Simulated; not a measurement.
Task: a comparison of dispersion corrections of C₂H₇BSi, SMILES [SiH3]B1CC1, with the program through its Python package. Give the script and its output. Level of theory (for the species named): revPBE, def2-SVP basis, multiplicity 1, D3BJ dispersion.

```yaml
atoms:
  - { symbol: Si, position_ang: [-0.8793, 1.4850, -0.8137] }
  - { symbol: B, position_ang: [-0.0263, 0.0160, -0.0177] }
  - { symbol: C, position_ang: [0.2933, -0.9463, 1.2106] }
  - { symbol: C, position_ang: [1.0425, -1.2404, -0.0649] }
  - { symbol: H, position_ang: [-1.7737, 1.0500, -1.9474] }
  - { symbol: H, position_ang: [-1.7623, 2.2126, 0.1838] }
  - { symbol: H, position_ang: [0.0975, 2.4796, -1.3386] }
  - { symbol: H, position_ang: [-0.4795, -1.5918, 1.5049] }
  - { symbol: H, position_ang: [0.9760, -0.4456, 2.0278] }
  - { symbol: H, position_ang: [0.5497, -2.1106, -0.5980] }
  - { symbol: H, position_ang: [2.0275, -0.9654, -0.1263] }
```

`disp_c2h7bsi.py`:
```python
"""Size of D3 and D4 in C2H7BSi."""

import dft as az

BASIS = "def2-SVP"

geometry_ang = [
    ("Si", [-0.8793, 1.485, -0.8137]),
    ("B", [-0.0263, 0.016, -0.0177]),
    ("C", [0.2933, -0.9463, 1.2106]),
    ("C", [1.0425, -1.2404, -0.0649]),
    ("H", [-1.7737, 1.05, -1.9474]),
    ("H", [-1.7623, 2.2126, 0.1838]),
    ("H", [0.0975, 2.4796, -1.3386]),
    ("H", [-0.4795, -1.5918, 1.5049]),
    ("H", [0.976, -0.4456, 2.0278]),
    ("H", [0.5497, -2.1106, -0.598]),
    ("H", [2.0275, -0.9654, -0.1263]),
]
c2h7bsi = az.Crystal.molecule()
for symbol, xyz in geometry_ang:
    c2h7bsi = c2h7bsi.atom(symbol, xyz)

setup = c2h7bsi.calculation().basis(gaussian=BASIS)
for name in ["revpbe", "r2scan"]:
    for correction in ("d3bj", "d4"):
        data = setup.functional(name, dispersion=correction).run().report
        print(f"{name:8s} {correction:5s} total {data['free_energy_ev']:.5f} eV, of which dispersion {1000 * data['dispersion']['energy']['ev']:.2f} meV")
```

```console
$ python disp_c2h7bsi.py
revpbe   d3bj  total -10733.10412 eV, of which dispersion -494.65 meV
revpbe   d4    total -10733.21106 eV, of which dispersion -601.58 meV
DeckWarning: the engine holds no damping parameters fitted to this dispersion correction and functional, so the run takes those fitted to r2scan beside the three-body term, which d3bj leaves out (hamiltonian.dispersion, under Limitations)
r2scan   d3bj  total -10732.42204 eV, of which dispersion -56.38 meV
r2scan   d4    total -10732.41311 eV, of which dispersion -47.45 meV
```
(Warnings from the package without file and line.)

Notes:
- Total energies depend on the basis set; only differences at equal settings carry meaning.
- The geometry is a force-field or estimated start, not a minimum of this method, and the basis set is short of its limit. D4 holds the three-body term, and d3bj doesn't.
- A dispersion term here runs with damping parameters fitted for another variant or functional.
- Run time: 15 s on 1 thread of Arm Neoverse V2, with other jobs on the host, peak memory 0.2 GiB.
